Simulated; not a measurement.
**Zr3Cd: candidate structures**

Which of 2 starting structures gives the lowest energy for Zr3Cd? Each is relaxed alike.

Method: DFT PBE, scalar-relativistic, plane waves, PAW.

**1. The structure to begin with**

The structure is cubic, space group Fm-3m (No. 225). Conventional cell: a = 7.233 Å, b = 7.233 Å, c = 7.233 Å, α = 90.00°, β = 90.00°, γ = 90.00°. Zr (site symmetry m-3m) has 8 Zr at 3.13 Å as nearest neighbours. Zr (site symmetry -43m) is surrounded by 4 Zr at 3.13 Å and 4 Cd at 3.13 Å. Cd (site symmetry m-3m) has 8 Zr at 3.13 Å as nearest neighbours.

Structure file:

```cif
data_structure
_symmetry_space_group_name_H-M 'Fm-3m'
_symmetry_Int_Tables_number 225
_cell_length_a 7.2333
_cell_length_b 7.2333
_cell_length_c 7.2333
_cell_angle_alpha 90.000
_cell_angle_beta 90.000
_cell_angle_gamma 90.000
_cell_volume 378.45
loop_
_atom_site_label
_atom_site_type_symbol
_atom_site_symmetry_multiplicity
_atom_site_Wyckoff_symbol
_atom_site_fract_x
_atom_site_fract_y
_atom_site_fract_z
_atom_site_occupancy
Zr1 Zr 4 b 0.50000 0.00000 0.00000 1
Zr2 Zr 8 c 0.25000 0.75000 0.75000 1
Cd1 Cd 4 a 0.00000 0.00000 0.00000 1
```

This is candidate A: BiF3 (D0_3) type (Fm-3m, No. 225).

**2. Probe: one point at the start (candidate A)**

Input file input.yaml:

```yaml
crystal:
  lattice:
    - [0.0, 3.6166422465, 3.6166422465]
    - [3.6166422465, 0.0, 3.6166422465]
    - [3.6166422465, 3.6166422465, 0.0]
  atoms:
    - { symbol: Zr, position: [0.5, 0.5, 0.5] }
    - { symbol: Zr, position: [0.25, 0.25, 0.25] }
    - { symbol: Zr, position: [0.75, 0.75, 0.75] }
    - { symbol: Cd, position: [0.0, 0.0, 0.0] }
basis:
  ecutwfc: 420
kpoints:
  mp_grid: { grid: [4, 4, 4] }
hamiltonian:
  xc: pbe
scf:
  occupations: { method: gaussian, width: 0.1 }
  lower_state_search: "off"
output:
  forces: true
  stress: true
  eigenvalues: true
```

Launch:

```sh
dft run input.yaml --threads 1 --pin off --max-ram 2560MiB --backend cpu --events-out ev --progress --plain --runs-dir out
```

What it wrote (excerpt; [...] marks lines left out):

```text
[...]
SCF converged after 6 iterations
Free energy (F): -20805.608948 eV
[...]
E sigma→0 (E₀):  -20805.588334 eV
Entropy (-TS):   -0.041228 eV (-10.307 meV/atom)
Fermi energy:    13.378454 eV
[...]
--- Forces (eV/Å), atoms counted from 1 ---
  atom   1  Zr     0.00000000     0.00000000     0.00000000
  atom   2  Zr     0.00000000     0.00000000     0.00000000
  atom   3  Zr    -0.00000000    -0.00000000    -0.00000000
  atom   4  Cd     0.00000000    -0.00000000     0.00000000
[...]
--- Stress (GPa, compression-positive) ---
       -5.369894       0.000000      -0.000000
        0.000000      -5.369894      -0.000000
        0.000000      -0.000000      -5.369894
  P = ⅓ Tr σ = -5.3699 GPa (-53.699 kbar)
--- Band table (eV; the first three rows and the last of 8) ---
[...]
```

Wall time 1.4 s (1 thread of Intel Xeon Platinum 8488C (Sapphire Rapids), shared host); peak memory 0.38 GiB.

Read-out: pressure -5.4 GPa, largest force 0.00 eV/Å, gap on this mesh none (metal). Stress or forces are large, so a loose relaxation on a coarse mesh comes first.

**3. A loose first relaxation (candidate A)**

input.yaml, as its differences from that of step 2:

```diff
@@ -23 +23,6 @@
   eigenvalues: true
+relax:
+  adjacent_minimum: "off"
+  f_tol: 0.04
+  max_steps: 70
+  cell: { stress_tol: 0.4 }
```

Launch:

```sh
dft run input.yaml --threads 1 --pin off --max-ram 2560MiB --backend cpu --events-out ev --progress --plain --runs-dir out
```

What it wrote:

```text
Warning: RAYON_NUM_THREADS=1 ignored (pool sized by the plan → 1); use --threads N
Engine: dft, x86_64-unknown-linux-gnu
Pseudopotentials: kind: paw
Pseudopotential: Zr, paw, valence charge 12, recommended cutoff 420 eV (normal), Zr.paw
Pseudopotential: Cd, paw, valence charge 20, recommended cutoff 420 eV (normal), Cd.paw
Functional definition: PBE
  parameter kappa = 0.804
  parameter beta = 0.06672455060314922
  exchange = pbe_x(kappa = kappa, mu = beta*pi^2/3)
  correlation = pbe_c(beta = beta)
Crystal: 4 atoms, lattice volume = 94.612 Å³
Basis set: ecut = 420 eV, 1837 PW (Γ), exchange–correlation on 72×72×72 points (8 copies of the dense FFT grid, shifted against one another)
Bands: 34, of which v1, the nominal top of the filled ones, is band 28 counted from 1 (27 counted from 0)
Symmetry: 48 space group operations
Space group: Fm-3m (ITA 225), of the structure as read, at distance tolerance 4.6e-5 Å
k-points: 8 of 64
Non-local potential: Zr, projectors of the file, l = 0: 3, l = 1: 2, l = 2: 2, l = 3: 2
Non-local potential: Cd, projectors of the file, l = 0: 3, l = 1: 2, l = 2: 2, l = 3: 1
PAW form: soft (Blöchl's): semilocal exchange-correlation on the pseudo side does not see the compensation charge
PAW one-centre angular grid: Zr, 590 points (default); XC on 64 Gauss nodes
PAW one-centre angular grid: Cd, 590 points (default); XC on 64 Gauss nodes
Initial density: superposition of atomic densities (neutral atoms: chi_scale 0, normalization atom), corrected by the library's trained network
Initial wavefunctions: pseudopotential atomic-orbital guess
Functional: x = pbe(κ = 0.804, μ = 0.2195149727645171), c = pbe(β = 0.06672455060314922)
SCF iter   1: F=—  HF=-20805.607765 eV  |F-HF|=—  |Δ(HF+E_count)|=         —  Δρ=2.65e-3  dr2=4.54e-3  ethr=1.77e-3  ⟨swp⟩=4.1  Hψ=873  notcnv=0
preconditioner: auto → Kerker (q_TF=auto, 2.500 Å⁻¹)  [metal: Δε(μ)=0.084 eV  Ē_g=5.862 eV  σ=0.100 eV  W_gap=0.44  n_scr=26 (ndim 8)  ℏωp=18.7 eV  f_vac=0.000  D(μ)=8.25/eV (n_scr^D=112)]
SCF iter   2: F=—  HF=-20805.608973 eV  |F-HF|=—  |Δ(HF+E_count)|=   1.21e-3  Δρ=1.61e-3  dr2=2.05e-3  ethr=8.11e-6  ⟨swp⟩=2.1  Hψ=392  notcnv=0
SCF iter   3: F=—  HF=-20805.608973 eV  |F-HF|=—  |Δ(HF+E_count)|=   5.28e-7  Δρ=2.47e-4  dr2=8.28e-5  ethr=3.66e-6  ⟨swp⟩=2.0  Hψ=306  notcnv=0
SCF iter   4: F=—  HF=-20805.608947 eV  |F-HF|=—  |Δ(HF+E_count)|=   2.58e-5  Δρ=8.08e-5  dr2=3.63e-6  ethr=1.48e-7  ⟨swp⟩=2.0  Hψ=358  notcnv=0
SCF iter   5: F=—  HF=-20805.608948 eV  |F-HF|=—  |Δ(HF+E_count)|=   4.45e-7  Δρ=1.99e-5  dr2=3.49e-7  ethr=6.48e-9  ⟨swp⟩=2.4  Hψ=423  notcnv=0
SCF iter   6: F=-20805.608948 eV  HF=-20805.608948 eV  |F-HF|=5.88e-9  |Δ(HF+E_count)|=   2.23e-8  Δρ=5.94e-6  dr2=1.63e-8  ethr=1.79e-10  ⟨swp⟩=5.1  Hψ=911  notcnv=0
SCF 1 converged in 6 iterations: F = -20805.608948 eV  dr2 = 1.63e-8
relax step   1: F+E_penalty+E_count = -20805.60894779 eV  Δ(F+E_penalty+E_count) = +0.000e0 eV  max|allowed force component| = 6.939e-18 eV/Å  Δτ_max = 0.0000 Å  P = -5.370 GPa  Ω = 94.612 Å³  (6 SCF iters, dr2 threshold 1.00e-7 eV, accepted)
Crystal: 4 atoms, lattice volume = 82.816 Å³
Basis set: ecut = 420 eV, 1639 PW (Γ), exchange–correlation on 72×72×72 points (8 copies of the dense FFT grid, shifted against one another)
Initial density: handed on by an earlier stage of this run
Initial wavefunctions: those handed on with the density
iter 1 solved again at ethr=6.93e-4 eV; its pass at ethr=3.10e-3 eV (dr2=3.88e-1 eV) is discarded
SCF iter   1: F=—  HF=-20805.705368 eV  |F-HF|=—  |Δ(HF+E_count)|=         —  Δρ=1.44e-2  dr2=3.90e-1  ethr=6.93e-4  ⟨swp⟩=1.1  Hψ=1362  notcnv=0
preconditioner: auto → none  [insulator: Δε(μ)=0.119 eV  Ē_g=5.935 eV  σ=0.100 eV  W_gap=0.58  n_scr=14 (ndim 8)  ℏωp=20.0 eV  f_vac=0.000  D(μ)=5.32/eV (n_scr^D=58)  ε∞_Penn≈12.3]
SCF iter   2: F=—  HF=-20805.609594 eV  |F-HF|=—  |Δ(HF+E_count)|=   9.58e-2  Δρ=4.24e-3  dr2=9.46e-3  ethr=6.93e-4  ⟨swp⟩=2.1  Hψ=414  notcnv=0
SCF iter   3: F=—  HF=-20805.606610 eV  |F-HF|=—  |Δ(HF+E_count)|=   2.98e-3  Δρ=1.08e-3  dr2=5.06e-4  ethr=1.69e-5  ⟨swp⟩=2.0  Hψ=513  notcnv=0
SCF iter   4: F=—  HF=-20805.606437 eV  |F-HF|=—  |Δ(HF+E_count)|=   1.73e-4  Δρ=2.15e-4  dr2=1.84e-5  ethr=9.04e-7  ⟨swp⟩=2.0  Hψ=493  notcnv=0
SCF iter   5: F=—  HF=-20805.606467 eV  |F-HF|=—  |Δ(HF+E_count)|=   2.98e-5  Δρ=4.48e-5  dr2=1.08e-6  ethr=3.29e-8  ⟨swp⟩=2.0  Hψ=489  notcnv=0
SCF iter   6: F=-20805.606467 eV  HF=-20805.606467 eV  |F-HF|=1.07e-8  |Δ(HF+E_count)|=   1.70e-7  Δρ=8.26e-6  dr2=1.88e-8  ethr=7.14e-10  ⟨swp⟩=6.2  Hψ=1092  notcnv=0
SCF 2 converged in 6 iterations: F = -20805.606467 eV  dr2 = 1.88e-8
relax step   2: F+E_penalty+E_count = -20805.60646712 eV  Δ(F+E_penalty+E_count) = +2.481e-3 eV  max|allowed force component| = 3.643e-17 eV/Å  Δτ_max = 0.0000 Å  P = +6.871 GPa  Ω = 82.816 Å³  energy of the carried Pulay correction = +2.060e-3 eV  (6 SCF iters, dr2 threshold 4.00e-7 eV, rejected (line search))
Crystal: 4 atoms, lattice volume = 89.048 Å³
Basis set: ecut = 420 eV, 1807 PW (Γ), exchange–correlation on 72×72×72 points (8 copies of the dense FFT grid, shifted against one another)
iter 1 solved again at ethr=2.72e-4 eV; its pass at ethr=3.10e-3 eV (dr2=1.52e-1 eV) is discarded
SCF iter   1: F=—  HF=-20805.755046 eV  |F-HF|=—  |Δ(HF+E_count)|=         —  Δρ=8.20e-3  dr2=1.54e-1  ethr=2.72e-4  ⟨swp⟩=1.0  Hψ=1328  notcnv=0
preconditioner: auto → Resta (q_TF=auto, 2.525 Å⁻¹)  ε∞=10.5  [insulator: Δε(μ)=0.130 eV  Ē_g=6.241 eV  σ=0.100 eV  W_gap=0.62  n_scr=26 (ndim 8)  ℏωp=19.3 eV  f_vac=0.000  D(μ)=6.91/eV (n_scr^D=64)  ε∞_Penn≈10.5]
SCF iter   2: F=—  HF=-20805.725822 eV  |F-HF|=—  |Δ(HF+E_count)|=   2.92e-2  Δρ=3.09e-3  dr2=2.73e-2  ethr=2.72e-4  ⟨swp⟩=2.1  Hψ=347  notcnv=0
SCF iter   3: F=—  HF=-20805.718657 eV  |F-HF|=—  |Δ(HF+E_count)|=   7.16e-3  Δρ=8.56e-4  dr2=1.35e-3  ethr=4.88e-5  ⟨swp⟩=1.9  Hψ=336  notcnv=0
SCF iter   4: F=—  HF=-20805.718271 eV  |F-HF|=—  |Δ(HF+E_count)|=   3.86e-4  Δρ=2.85e-4  dr2=4.45e-5  ethr=2.40e-6  ⟨swp⟩=2.0  Hψ=360  notcnv=0
SCF iter   5: F=—  HF=-20805.718188 eV  |F-HF|=—  |Δ(HF+E_count)|=   8.28e-5  Δρ=4.91e-5  dr2=1.86e-6  ethr=7.94e-8  ⟨swp⟩=2.0  Hψ=477  notcnv=0
SCF iter   6: F=—  HF=-20805.718219 eV  |F-HF|=—  |Δ(HF+E_count)|=   3.04e-5  Δρ=1.10e-5  dr2=8.82e-8  ethr=3.33e-9  ⟨swp⟩=2.1  Hψ=309  notcnv=0
SCF iter   7: F=-20805.718219 eV  HF=-20805.718219 eV  |F-HF|=3.64e-12  |Δ(HF+E_count)|=   7.17e-9  Δρ=1.10e-6  dr2=8.53e-10  ethr=4.57e-12  ⟨swp⟩=3.2  Hψ=1040  notcnv=0
SCF 3 converged in 7 iterations: F = -20805.718219 eV  dr2 = 8.53e-10
relax step   3: F+E_penalty+E_count = -20805.71821878 eV  Δ(F+E_penalty+E_count) = -1.093e-1 eV  max|allowed force component| = 3.469e-17 eV/Å  Δτ_max = 0.0000 Å  P = -0.617 GPa  Ω = 89.048 Å³  energy of the carried Pulay correction = +9.384e-4 eV  (7 SCF iters, accepted)
Crystal: 4 atoms, lattice volume = 88.373 Å³
Basis set: ecut = 420 eV, 1759 PW (Γ), exchange–correlation on 72×72×72 points (8 copies of the dense FFT grid, shifted against one another)
iter 1 solved again at ethr=2.05e-6 eV; its pass at ethr=3.10e-3 eV (dr2=1.15e-3 eV) is discarded
SCF iter   1: F=—  HF=-20805.719866 eV  |F-HF|=—  |Δ(HF+E_count)|=         —  Δρ=8.16e-4  dr2=1.45e-3  ethr=2.05e-6  ⟨swp⟩=2.1  Hψ=1294  notcnv=0
preconditioner: auto → Resta (q_TF=auto, 2.529 Å⁻¹)  ε∞=11.3  [insulator: Δε(μ)=0.106 eV  Ē_g=6.031 eV  σ=0.100 eV  W_gap=0.53  n_scr=26 (ndim 8)  ℏωp=19.4 eV  f_vac=0.000  D(μ)=6.55/eV (n_scr^D=64)  ε∞_Penn≈11.3]
SCF iter   2: F=—  HF=-20805.719592 eV  |F-HF|=—  |Δ(HF+E_count)|=   2.74e-4  Δρ=3.10e-4  dr2=2.72e-4  ethr=2.05e-6  ⟨swp⟩=2.0  Hψ=341  notcnv=0
SCF iter   3: F=—  HF=-20805.719504 eV  |F-HF|=—  |Δ(HF+E_count)|=   8.87e-5  Δρ=8.60e-5  dr2=1.48e-5  ethr=4.85e-7  ⟨swp⟩=2.0  Hψ=330  notcnv=0
SCF iter   4: F=—  HF=-20805.719499 eV  |F-HF|=—  |Δ(HF+E_count)|=   4.46e-6  Δρ=3.06e-5  dr2=5.28e-7  ethr=2.64e-8  ⟨swp⟩=2.0  Hψ=360  notcnv=0
iter 5 did not close the SCF: its close was put off for the readings that it lacked (scf_convergence_deferred on its scf_iter line)
SCF iter   5: F=-20805.719499 eV  HF=-20805.719499 eV  |F-HF|=1.87e-9  |Δ(HF+E_count)|=   9.73e-8  Δρ=5.13e-6  dr2=1.88e-8  ethr=9.42e-10  ⟨swp⟩=2.0  Hψ=469  notcnv=0
SCF iter   6: F=-20805.719499 eV  HF=-20805.719499 eV  |F-HF|=2.33e-10  |Δ(HF+E_count)|=  4.87e-10  Δρ=1.10e-6  dr2=8.44e-10  ethr=3.36e-11  ⟨swp⟩=1.5  Hψ=789  notcnv=0
SCF 4 converged in 6 iterations: F = -20805.719499 eV  dr2 = 8.44e-10
relax step   4: F+E_penalty+E_count = -20805.71949910 eV  Δ(F+E_penalty+E_count) = -1.280e-3 eV  max|allowed force component| = 1.388e-17 eV/Å  Δτ_max = 0.0000 Å  P = +0.069 GPa  Ω = 88.373 Å³  energy of the carried Pulay correction = +1.056e-3 eV  (6 SCF iters, dr2 threshold 4.00e-7 eV, accepted)
Initial wavefunctions: pseudopotential atomic-orbital guess (no wavefunctions were taken with the density)
iter 1 solved again at ethr=1.08e-7 eV; its pass at ethr=3.10e-3 eV (dr2=6.07e-5 eV) is discarded
SCF iter   1: F=—  HF=-20805.718491 eV  |F-HF|=—  |Δ(HF+E_count)|=         —  Δρ=1.08e-4  dr2=1.58e-6  ethr=1.08e-7  ⟨swp⟩=3.0  Hψ=1507  notcnv=0
preconditioner: auto → Resta (q_TF=auto, 2.529 Å⁻¹)  ε∞=11.2  [insulator: Δε(μ)=0.108 eV  Ē_g=6.052 eV  σ=0.100 eV  W_gap=0.54  n_scr=26 (ndim 8)  ℏωp=19.4 eV  f_vac=0.000  D(μ)=6.55/eV (n_scr^D=64)  ε∞_Penn≈11.2]
SCF iter   2: F=—  HF=-20805.718499 eV  |F-HF|=—  |Δ(HF+E_count)|=   8.01e-6  Δρ=5.31e-5  dr2=4.26e-7  ethr=2.83e-9  ⟨swp⟩=2.0  Hψ=445  notcnv=0
SCF iter   3: F=—  HF=-20805.718500 eV  |F-HF|=—  |Δ(HF+E_count)|=   3.77e-7  Δρ=1.21e-5  dr2=2.38e-8  ethr=7.61e-10  ⟨swp⟩=2.0  Hψ=321  notcnv=0
iter 4 did not close the SCF: its close was put off for the readings that it lacked (scf_convergence_deferred on its scf_iter line)
SCF iter   4: F=-20805.718500 eV  HF=-20805.718500 eV  |F-HF|=1.78e-10  |Δ(HF+E_count)|=   2.11e-8  Δρ=8.91e-7  dr2=2.45e-10  ethr=4.25e-11  ⟨swp⟩=2.0  Hψ=349  notcnv=0
iter 5 did not close the SCF: its close was put off for the readings that it lacked (scf_convergence_deferred on its scf_iter line)
SCF iter   5: F=-20805.718500 eV  HF=-20805.718500 eV  |F-HF|=7.28e-12  |Δ(HF+E_count)|=  1.71e-10  Δρ=8.14e-8  dr2=5.37e-12  ethr=1.00e-12  ⟨swp⟩=2.4  Hψ=500  notcnv=0
SCF iter   6: F=-20805.718500 eV  HF=-20805.718500 eV  |F-HF|=3.64e-12  |Δ(HF+E_count)|=  3.64e-12  Δρ=1.70e-8  dr2=3.60e-13  ethr=1.00e-12  ⟨swp⟩=1.1  Hψ=586  notcnv=0
SCF 5 converged in 6 iterations: F = -20805.718500 eV  dr2 = 3.60e-13
relax step   5: F+E_penalty+E_count = -20805.71849976 eV  Δ(F+E_penalty+E_count) = +9.993e-4 eV  max|allowed force component| = 5.782e-17 eV/Å  Δτ_max = 0.0000 Å  P = +0.067 GPa  Ω = 88.373 Å³  stress off target by 6.75e-2 GPa  SCF on the basis re-selected at this cell (its energy is not comparable with the rows above)  (6 SCF iters)
basis re-selected at this cell: Δ(F+E_penalty+E_count) = +9.993e-4 eV, ΔP = -0.002 GPa vs the last step (what re-selecting the basis moved, of the pressure what is left beyond the Pulay correction that the steps carried, after the strain that the cell walked since its last selection, with what the two solves' SCF thresholds leave and, on support functions, any second-order correction that the steps lacked; it is no measure of the basis error at this ecutwfc). This SCF's stress stands 6.75e-2 GPa from its target on what of the cell is left free (relax.cell.stress_tol is 4.00e-1 GPa) and its largest allowed force component is 5.78e-17 eV/Å (relax.f_tol is 4.00e-2 eV/Å): within both
SCF converged after 6 iterations
Free energy (F): -20805.718500 eV
Harris-Foulkes:  -20805.718500 eV  (|F-HF|=3.64e-12)
Internal energy: -20805.685747 eV  (E = F + TS)
E sigma→0 (E₀):  -20805.702123 eV
Entropy (-TS):   -0.032753 eV (-8.188 meV/atom)
Fermi energy:    14.510472 eV
--- Per-component energies (eV) ---
  E_band       = -653.852703
  E_kinetic    = 1503.738402
  E_local      = -5115.591016  (includes V_loc(G=0)·N_el)
  E_nonlocal   = 273.997414
  E_hartree    = 2128.313558
  E_xc         = -662.554950
  E_vxc        = -795.728227  (∫ρ·V_xc dr)
  E_paw        = -12942.828492  (= ΣΔE_a)
  E_vpaw       = -776.896504  (= ΣTr[D̂ρ^β])
  E_aug_tail   = 0.000088  (compensation charges beyond the density's cutoff)
  E_ewald      = -5990.760751
  E_smearing   = -0.032753  (= −TS)
  E_closure    = 0.000000  (closes the sum)
  Σ components = -20805.718500   (vs F -20805.718500, Δ=0.00e0)
--- Forces (eV/Å), atoms counted from 1 ---
  atom   1  Zr     0.00000000    -0.00000000    -0.00000000
  atom   2  Zr    -0.00000000     0.00000000    -0.00000000
  atom   3  Zr     0.00000000     0.00000000     0.00000000
  atom   4  Cd     0.00000000    -0.00000000    -0.00000000
  max |Σ_I F_I| component: 2.78e-17 eV/Å
--- Stress (GPa, compression-positive) ---
        0.067450       0.000000       0.000000
        0.000000       0.067450       0.000000
        0.000000       0.000000       0.067450
  P = ⅓ Tr σ = 0.0675 GPa (0.675 kbar)
--- Band table (eV; the first three rows and the last of 8) ---
  k-point 0: bands = ["-88.0238", "-49.0561", "-49.0561", "-49.0561", "-34.2222", "-34.1578", "-33.6387", "-12.3283", "-12.3283", "-12.3283", "-12.2959", "-12.2959", "-12.2959", "-11.6351", "-11.6351", "-11.6351", "6.0495", "6.0495", "6.0537", "6.0537", "6.0537", "7.9359", "12.9392", "12.9392", "13.0245", "13.0245", "13.0245", "14.7016", "14.7016", "14.7016", "17.9798", "17.9798", "17.9798", "18.2858"]
  k-point 1: bands = ["-88.0238", "-49.0561", "-49.0561", "-49.0561", "-34.2081", "-34.1640", "-33.6472", "-12.4042", "-12.3830", "-12.3830", "-12.2586", "-12.2586", "-12.1980", "-11.6625", "-11.6169", "-11.6169", "6.0238", "6.0495", "6.0495", "6.0832", "6.0832", "8.6440", "12.3233", "12.6569", "12.6569", "13.8380", "13.8380", "14.2680", "14.5836", "14.5836", "16.4202", "16.8960", "16.8960", "18.2959"]
  k-point 2: bands = ["-88.0238", "-49.0561", "-49.0561", "-49.0561", "-34.1847", "-34.1792", "-33.6560", "-12.4141", "-12.4141", "-12.3665", "-12.2448", "-12.2446", "-12.2446", "-11.6584", "-11.5988", "-11.5988", "5.9999", "6.0453", "6.0453", "6.1153", "6.1153", "9.9302", "11.0719", "12.7964", "12.7964", "13.8254", "13.9872", "13.9872", "14.9138", "14.9138", "15.8436", "15.9941", "15.9941", "18.1051"]
  k-point 7: bands = ["-88.0238", "-49.0561", "-49.0561", "-49.0561", "-34.1789", "-34.1789", "-33.6623", "-12.5564", "-12.3745", "-12.3745", "-12.3562", "-12.1305", "-12.1299", "-11.6434", "-11.6434", "-11.5709", "6.0031", "6.0031", "6.0483", "6.0778", "6.1275", "10.1126", "11.9984", "11.9984", "13.0158", "13.7379", "14.2464", "14.2464", "14.4030", "15.3889", "15.3889", "15.9671", "16.9417", "17.4613"]
--- Relaxed structure (4 steps of the walk, 3 accepted, 1 SCFs on fresh bases) ---
  F+E_penalty+E_count = -20805.71849976 eV   max|allowed force component| = 5.782e-17 eV/Å   (the final SCF, on the basis selected at the relaxed cell)
  cell:  # Å, volume = 88.3733 Å³
    - [-1.6559959106910668e-34, 3.535333315154487, 3.535333315154487]
    - [3.535333315154487, -6.369215041119487e-35, 3.535333315154487]
    - [3.535333315154487, 3.535333315154487, -3.3119918213821335e-34]
  atoms:
    - { symbol: Zr, position: [0.5, 0.5, 0.5] }
    - { symbol: Zr, position: [0.25, 0.25, 0.25] }
    - { symbol: Zr, position: [0.75, 0.75, 0.75] }
    - { symbol: Cd, position: [-1.0964131939262989e-35, 1.6580541027517864e-35, 2.9035448218601586e-36] }
```

It took 7.7 s on 1 thread of Intel Xeon Platinum 8488C (Sapphire Rapids), shared host; peak memory 0.41 GiB.

The steps of the relaxation:

| step | E - E(step 1) (eV/cell) | largest force component (eV/Å) | pressure (GPa) | volume (Å³) |
| --- | --- | --- | --- | --- |
| 1 | 0.0000 | 0.0000 | -5.37 | 94.61 |
| 2 | 0.0025 | 0.0000 | 6.87 | 82.82 |
| 3 | -0.1093 | 0.0000 | -0.62 | 89.05 |
| 4 | -0.1106 | 0.0000 | 0.07 | 88.37 |
| 5 | -0.1096 | 0.0000 | 0.07 | 88.37 |

Step 1 is the start. Step 5 repeats the geometry before it on a plane-wave basis chosen anew for that cell, so its energy need not be comparable with the rows above. Step 2 was tried and not accepted.

Lengths and angles in the start's conventional setting:

|  | before | after | change |
| --- | --- | --- | --- |
| a (Å) | 7.233 | 7.071 | -2.2 % |
| b (Å) | 7.233 | 7.071 | -2.2 % |
| c (Å) | 7.233 | 7.071 | -2.2 % |
| volume (Å³/atom) | 23.65 | 22.09 | -6.6 % |
| shortest distance (Å) | 3.132 | 3.062 | -2.2 % |
| space group (0.01 Å) | Fm-3m | Fm-3m | same |

Forces and stress were held to the start's 48 operations: a distortion of lower symmetry was not tested.

(Part 1 of 4 ends here.)
